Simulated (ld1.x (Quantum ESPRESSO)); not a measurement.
# Pseudopotential generation for beryllium: ultrasoft, PBEsol

Task: generate the file, and judge it by its errors in other configurations, its logarithmic derivatives, its ghosts and its cutoff.

Method: ld1.x (Quantum ESPRESSO) 7.5, PBEsol, scalar-relativistic.

## 1. Settings

The settings as typed:

| Quantity | Value |
| --- | --- |
| element | beryllium (Be, Z = 4) |
| type | ultrasoft |
| frozen core | [He] |
| valence charge | 2 |
| reference configuration | 2s1.75 2p0.25 |
| partial waves | 2s (bound): rcut 1.35, rcutus 1.90 bohr; 2s channel at 1.3 Ry: rcut 1.35, rcutus 1.90 bohr; 2p (bound): rcut 2.90, rcutus 3.95 bohr; 2p channel at 0.3 Ry: rcut 2.90, rcutus 3.95 bohr; 3d channel at 0.4 Ry: rcut 2.55, rcutus 3.10 bohr; 3d channel at 0.95 Ry: rcut 2.55, rcutus 3.10 bohr |
| local potential | all-electron potential smoothed inside 1.60 bohr (lloc = -1) |
| core correction | not asked for |
| augmentation charge | built from norm-conserving waves at rcut, not smoothed further |

The nodes and maxima of the atom's own shells, from an earlier all-electron run, set the scale for the radii.

All-electron outer shells of the reference configuration (PBEsol, scalar-relativistic, ld1.x):

```
shell  level (eV)  outermost node (bohr)  outermost maximum (bohr)
   1s     -105.84                      –                      0.27
   2s       -5.70                   0.60                      2.04
   2p       -2.11                      –                      2.31
```

## 2. The generation run

File Be.in:

```
 &input
   title='Be', zed=4., rel=1, dft='PBESOL', iswitch=3,
   config='[He] 2s1.75 2p0.25 3d-2',
   nld=3, rlderiv=4.30, eminld=-2.0, emaxld=5.0, deld=0.02
 /
 &inputp
   pseudotype=3, tm=.true., lloc=-1, rcloc=1.60,
   nlcc=.false.,
   file_pseudopw='Be.UPF', file_wfcaegen='ae.wfc', file_wfcncgen='nc.wfc', file_beta='beta', file_chi='chi', file_wfcusgen='us.wfc'
 /
6
2S  1  0   1.75   0.00  1.35  1.90  0.0
2S  1  0   0.00   1.30  1.35  1.90  0.0
2P  2  1   0.25   0.00  2.90  3.95  0.0
2P  2  1   0.00   0.30  2.90  3.95  0.0
3D  3  2  -2.00   0.40  2.55  3.10  0.0
3D  3  2  -2.00   0.95  2.55  3.10  0.0
 &test
   configts(1)='2s1.75 2p0.25'
 /
```

Started as:

```
ld1.x < Be.in > Be.out
```

What the program wrote to Be.out (without the banner and most projector matrices):

```text
     Program LD1 v.7.5
     --------------------------- All-electron run ----------------------------

     Be
     scalar relativistic calculation

     atomic number is  4.00
     dft =PBESOL   lsd =0 sic =0 latt =0  beta=0.20 tr2=1.0E-14
     Exchange-correlation= PBESOL
                           (   1   4  10   8   0   0   0)
     mesh =1041 r(mesh) = 100.85720 a.u. xmin = -7.00 dx = 0.01250
     1 Ry =  13.60569312 eV, c = 137.03599908

     n l     nl                  e(Ry)          e(Ha)          e(eV)
     1 0     1S 1( 2.00)        -7.7788        -3.8894      -105.8362
     2 0     2S 1( 1.75)        -0.4189        -0.2095        -5.7000
     2 1     2P 1( 0.25)        -0.1554        -0.0777        -2.1147

     final scf error:  1.2E-15 reached in  21 iterations

     Etot =     -29.004687 Ry,     -14.502344 Ha,    -394.628871 eV

     Ekin =      28.845664 Ry,      14.422832 Ha,     392.465257 eV
     Encl =     -66.846539 Ry,     -33.423270 Ha,    -909.493500 eV
     Eh   =      14.197608 Ry,       7.098804 Ha,     193.168303 eV
     Exc  =      -5.201421 Ry,      -2.600710 Ha,     -70.768931 eV

     normalization and overlap integrals

     s(1S/1S) =  1.000000  <r> =   0.4219  <r2> =    0.2428  r(max) =   0.2661
     s(2S/2S) =  1.000000  <r> =   2.6059  <r2> =    8.1480  r(max) =   2.0415
     s(2P/2P) =  1.000000  <r> =   3.1959  <r2> =   13.0299  r(max) =   2.3134

     ------------------------ End of All-electron run ------------------------

     --------------------- Generating US pseudopotential ---------------------

      Generating local potential from pseudized AE potential:
      Matching radius rcloc =   1.6000

      Local pseudo, rcloc= 1.590 Estimated cut-off energy=     9.19 Ry

      Wfc   2S  rcut= 1.335  Using Troullier-Martins method
      Wfc-us  2S rcutus= 1.894  Estimated cut-off energy=    12.17 Ry

      Wfc   2S  rcut= 1.335  Using Troullier-Martins method
      Wfc-us  2S rcutus= 1.894  Estimated cut-off energy=    15.99 Ry

      Wfc   2P  rcut= 2.897  Using Troullier-Martins method
      Wfc-us  2P rcutus= 3.911  Estimated cut-off energy=     5.17 Ry

      Wfc   2P  rcut= 2.897  Using Troullier-Martins method
      Wfc-us  2P rcutus= 3.911  Estimated cut-off energy=     9.85 Ry

      Wfc   3D  rcut= 2.557  Using Troullier-Martins method
      Wfc-us  3D rcutus= 3.123  Estimated cut-off energy=    10.89 Ry

      Wfc   3D  rcut= 2.557  Using Troullier-Martins method
      Wfc-us  3D rcutus= 3.123  Estimated cut-off energy=    11.70 Ry

     ------------------- End of pseudopotential generation -------------------

     [... the all-electron block is printed once more ...]


     Computing logarithmic derivative in   4.29510
     Computing logarithmic derivative in   4.29510
     Computing the partial wave expansion
     R is outside the sphere for l=    0 j= 0.00
     R is outside the sphere for l=    0 j= 0.00
     R is outside the sphere for l=    1 j= 0.00
     R is outside the sphere for l=    1 j= 0.00
     R is outside the sphere for l=    2 j= 0.00
     R is outside the sphere for l=    2 j= 0.00

     ---------------------- Testing the pseudopotential ----------------------

     Be
     scalar relativistic calculation

     atomic number is  4.00   valence charge is  2.00
     dft =PBESOL   lsd =0 sic =0 latt =0  beta=0.20 tr2=1.0E-14
     mesh =1041 r(mesh) = 100.85720 xmin = -7.00 dx = 0.01250

     n l     nl             e AE (Ry)        e PS (Ry)    De AE-PS (Ry)
     1 0     2S   1( 1.75)       -0.41894       -0.41894        0.00000
     2 1     2P   1( 0.25)       -0.15543       -0.15543        0.00000

     eps = 9.1E-15  iter = 13

     Etot =     -29.004687 Ry,     -14.502344 Ha,    -394.628871 eV
     Etotps =    -1.915451 Ry,      -0.957726 Ha,     -26.061043 eV

     Ekin =       0.650764 Ry,       0.325382 Ha,       8.854100 eV
     Encl =      -3.642747 Ry,      -1.821374 Ha,     -49.562103 eV
     Ehrt =       1.358990 Ry,       0.679495 Ha,      18.490002 eV
     Ecxc =      -0.727791 Ry,      -0.363895 Ha,      -9.902095 eV
     Epseu=       0.445332 Ry,       0.222666 Ha,       6.059054 eV

     ---------------------- End of pseudopotential test ----------------------
```

Run time: 0.97 s. Hardware: 1 thread of Neoverse-V1, shared host. This counts the later configuration tests of the new file too.

Partial waves on a coarse radial grid (AE all-electron, PS pseudo):

```csv
r (bohr),2p AE,2p PS
0.198,0.0413,0.0080
0.395,0.1196,0.0315
0.593,0.2033,0.0688
0.790,0.2798,0.1172
0.988,0.3462,0.1737
1.185,0.4022,0.2341
1.383,0.4485,0.2953
1.580,0.4837,0.3529
1.778,0.5089,0.4043
1.975,0.5248,0.4468
2.173,0.5328,0.4791
2.370,0.5339,0.5002
2.568,0.5294,0.5107
2.765,0.5201,0.5116
2.963,0.5071,0.5044
3.160,0.4912,0.4911
3.358,0.4731,0.4736
3.555,0.4535,0.4537
3.753,0.4328,0.4328
3.950,0.4116,0.4116
4.148,0.3902,0.3902
4.345,0.3691,0.3691
4.542,0.3484,0.3484
4.740,0.3282,0.3282
4.938,0.3087,0.3087
5.135,0.2901,0.2901
```

## 3. Transferability test

File Be.test.in:

```
 &input
   title='Be', zed=4., rel=1, dft='PBESOL', iswitch=2,
   config='[He] 2s1.75 2p0.25 3d-2'
 /
 &test
   file_pseudo='Be.UPF', nconf=7,
   configts(1)='2s1.75 2p0.25',
   configts(2)='2s2 2p0',
   configts(3)='2s1 2p0',
   configts(4)='2s1.5 2p0',
   configts(5)='2s0 2p2',
   configts(6)='2s1 2p1',
   configts(7)='2s0 2p1'
 /
```

Started as:

```
ld1.x < Be.test.in > Be.test.out
```

Be.test.out, the pseudopotential blocks:

```text
     ---------------------- Testing the pseudopotential ----------------------

     Be
     scalar relativistic calculation

     atomic number is  4.00   valence charge is  2.00
     dft =PBESOL   lsd =0 sic =0 latt =0  beta=0.20 tr2=1.0E-14
     mesh =1041 r(mesh) = 100.85720 xmin = -7.00 dx = 0.01250

     n l     nl             e AE (Ry)        e PS (Ry)    De AE-PS (Ry)
     1 0     2S   1( 1.75)       -0.41894       -0.41894        0.00000
     2 1     2P   1( 0.25)       -0.15543       -0.15543        0.00000

     eps = 4.2E-15  iter =  6

     Etot =     -29.004687 Ry,     -14.502343 Ha,    -394.628870 eV
     Etotps =    -1.915451 Ry,      -0.957726 Ha,     -26.061043 eV

     Ekin =       0.650764 Ry,       0.325382 Ha,       8.854100 eV
     Encl =      -3.642747 Ry,      -1.821374 Ha,     -49.562103 eV
     Ehrt =       1.358990 Ry,       0.679495 Ha,      18.490002 eV
     Ecxc =      -0.727791 Ry,      -0.363895 Ha,      -9.902095 eV
     Epseu=       0.445332 Ry,       0.222666 Ha,       6.059054 eV

     ---------------------- End of pseudopotential test ----------------------

     ---------------------- Testing the pseudopotential ----------------------

     Be
     [...]
     n l     nl             e AE (Ry)        e PS (Ry)    De AE-PS (Ry)
     1 0     2S   1( 2.00)       -0.40742       -0.40721       -0.00021
     2 1     2P   1( 0.00)       -0.14467       -0.14463       -0.00004

     eps = 9.8E-15  iter =  9

     Etot =     -29.070470 Ry,     -14.535235 Ha,    -395.523897 eV
     Etotps =    -1.981213 Ry,      -0.990607 Ha,     -26.955780 eV
     dEtot_ae =      -0.065783 Ry
     dEtot_ps =      -0.065762 Ry,   Delta E=      -0.000021 Ry

     [...]
     ---------------------- End of pseudopotential test ----------------------

     ---------------------- Testing the pseudopotential ----------------------

     Be
     [...]
     n l     nl             e AE (Ry)        e PS (Ry)    De AE-PS (Ry)
     1 0     2S   1( 1.00)       -0.99787       -0.99560       -0.00228
     2 1     2P   1( 0.00)       -0.70944       -0.70544       -0.00401

     eps = 7.6E-15  iter = 24

     Etot =     -28.375343 Ry,     -14.187671 Ha,    -386.066204 eV
     Etotps =    -1.286997 Ry,      -0.643498 Ha,     -17.510481 eV
     dEtot_ae =       0.629344 Ry
     dEtot_ps =       0.628455 Ry,   Delta E=       0.000890 Ry

     [...]
     ---------------------- End of pseudopotential test ----------------------

     ---------------------- Testing the pseudopotential ----------------------

     Be
     [...]
     n l     nl             e AE (Ry)        e PS (Ry)    De AE-PS (Ry)
     1 0     2S   1( 1.50)       -0.69132       -0.69057       -0.00076
     2 1     2P   1( 0.00)       -0.41076       -0.40971       -0.00105

     eps = 7.8E-15  iter = 12

     Etot =     -28.796960 Ry,     -14.398480 Ha,    -391.802605 eV
     Etotps =    -1.707918 Ry,      -0.853959 Ha,     -23.237410 eV
     dEtot_ae =       0.207727 Ry
     dEtot_ps =       0.207533 Ry,   Delta E=       0.000193 Ry

     [...]
     ---------------------- End of pseudopotential test ----------------------

     ---------------------- Testing the pseudopotential ----------------------

     Be
     [...]
     n l     nl             e AE (Ry)        e PS (Ry)    De AE-PS (Ry)
     1 0     2S   1( 0.00)       -0.48015       -0.48078        0.00063
     2 1     2P   1( 2.00)       -0.21388       -0.21384       -0.00004

     eps = 1.0E-14  iter = 10

     Etot =     -28.540426 Ry,     -14.270213 Ha,    -388.312281 eV
     Etotps =    -1.450720 Ry,      -0.725360 Ha,     -19.738055 eV
     dEtot_ae =       0.464261 Ry
     dEtot_ps =       0.464731 Ry,   Delta E=      -0.000470 Ry

     [...]
     ---------------------- End of pseudopotential test ----------------------

     ---------------------- Testing the pseudopotential ----------------------

     Be
     [...]
     n l     nl             e AE (Ry)        e PS (Ry)    De AE-PS (Ry)
     1 0     2S   1( 1.00)       -0.44872       -0.44913        0.00041
     2 1     2P   1( 1.00)       -0.18343       -0.18347        0.00004

     eps = 9.7E-15  iter = 24

     Etot =     -28.806316 Ry,     -14.403158 Ha,    -391.929901 eV
     Etotps =    -1.716911 Ry,      -0.858455 Ha,     -23.359760 eV
     dEtot_ae =       0.198371 Ry
     dEtot_ps =       0.198541 Ry,   Delta E=      -0.000170 Ry

     [...]
     ---------------------- End of pseudopotential test ----------------------

     ---------------------- Testing the pseudopotential ----------------------

     Be
     [...]
     n l     nl             e AE (Ry)        e PS (Ry)    De AE-PS (Ry)
     1 0     2S   1( 0.00)       -1.00310       -1.00529        0.00220
     2 1     2P   1( 1.00)       -0.71740       -0.71795        0.00055

     eps = 7.7E-15  iter =  9

     Etot =     -28.088202 Ry,     -14.044101 Ha,    -382.159458 eV
     Etotps =    -0.998291 Ry,      -0.499145 Ha,     -13.582438 eV
     dEtot_ae =       0.916485 Ry
     dEtot_ps =       0.917161 Ry,   Delta E=      -0.000676 Ry

     [...]
     ---------------------- End of pseudopotential test ----------------------
```

Excitation and ionisation energies from 2s1.75 2p0.25, with the error of the potential.

```tsv
valence configuration	charge	ΔE all-electron (eV)	error AE − PS (meV)
2s2 2p0	0	-0.895	-0.3
2s1 2p0	+1	8.563	+12
2s1.5 2p0	+0.5	2.826	+2.6
2s0 2p2	0	6.317	-6.4
2s1 2p1	0	2.699	-2.3
2s0 2p1	+1	12.469	-9.2
```

## 4. Logarithmic derivatives

Taken from the files of the generation run. The phase is arctan(r·u′/u) with u = r·R, unwrapped, with energies in Ry. A pole is an energy at which the radial function vanishes at the test radius. The pseudo phase is shifted by a multiple of π to meet the all-electron one at the reference energy. Levels narrower than the energy grid can be missing from the poles. Left out: d, where the overlap operator is not positive , so their phases aren't trusted. The last column is the largest difference on the grid between −1 and +1 Ry.

```tsv
channel	radius (bohr)	reference (Ry)	poles AE	poles PS	window around the reference with phases within 0.05 rad (Ry)	largest difference near zero (rad)
s	4.29	-0.42	-0.29, 1.74	-0.29, 1.74	below 3.1	0.002
p	4.29	-0.16	0.03, 1.75, 4.61	0.03, 0.44, 4.32	below 0.4	2.748
```

Phases (rad) along the scan:

```csv
E (Ry),p AE,p PS,s AE,s PS
-2.00,1.400,1.395,1.393,1.393
-1.52,1.372,1.365,1.360,1.360
-1.04,1.322,1.312,1.289,1.289
-0.56,1.179,1.166,0.713,0.713
-0.08,-1.331,-1.333,-1.758,-1.758
0.40,-1.915,-2.080,-2.226,-2.227
0.88,-3.884,-5.510,-4.257,-4.257
1.36,-4.592,-7.123,-4.618,-4.618
1.84,-4.733,-7.577,-4.731,-4.731
2.32,-4.846,-7.707,-4.823,-4.822
2.80,-5.167,-7.768,-5.001,-4.996
3.28,-7.406,-7.805,-6.647,-6.567
3.76,-7.729,-7.831,-7.641,-7.633
4.24,-7.814,-7.851,-7.770,-7.767
4.72,-7.864,-7.867,-7.828,-7.825
```

## 5. Plane-wave convergence, by spherical Bessel functions

A separate test, outside the generator: the pseudo-atom's Hamiltonian at the reference potential is diagonalised in spherical Bessel functions j_l(qr) that vanish at 20 bohr, with q² up to the cutoff.

No cutoffs are read. The overlap operator is not positive in d (lowest eigenvalue -6.090), so the test is not defined there. The ghost test is not conclusive.

## 6. Results

```
                                                quantity                 value
                                                 cutoffs        not determined
                                            bound ghosts        not determined
                            largest test error (AE − PS)  +12 meV, for 2s1 2p0
largest phase difference near zero energy, channels read             2.748 rad
         lowest eigenvalue of the overlap (Bessel basis)            -6.090 (d)
```

In words: The overlap operator is not positive definite in d, so a plane-wave run would break down once the basis is large enough. The worst unpolarised test, 2s1 2p0, is off by 12 meV on 8.6 eV; by total energies transferability rates as good. No cutoffs are read. Ghosts could not be judged. Near zero energy the largest phase difference among the channels read is 2.75 rad, in the p channel. In the p channel the atom's pole at 1.75 Ry sits lower, at 0.44 Ry, in the pseudo curve. The pseudo curves have a pole with no partner nearby in the atom's: p at 0.44 Ry. At positive energy that is a spurious or a displaced resonance.
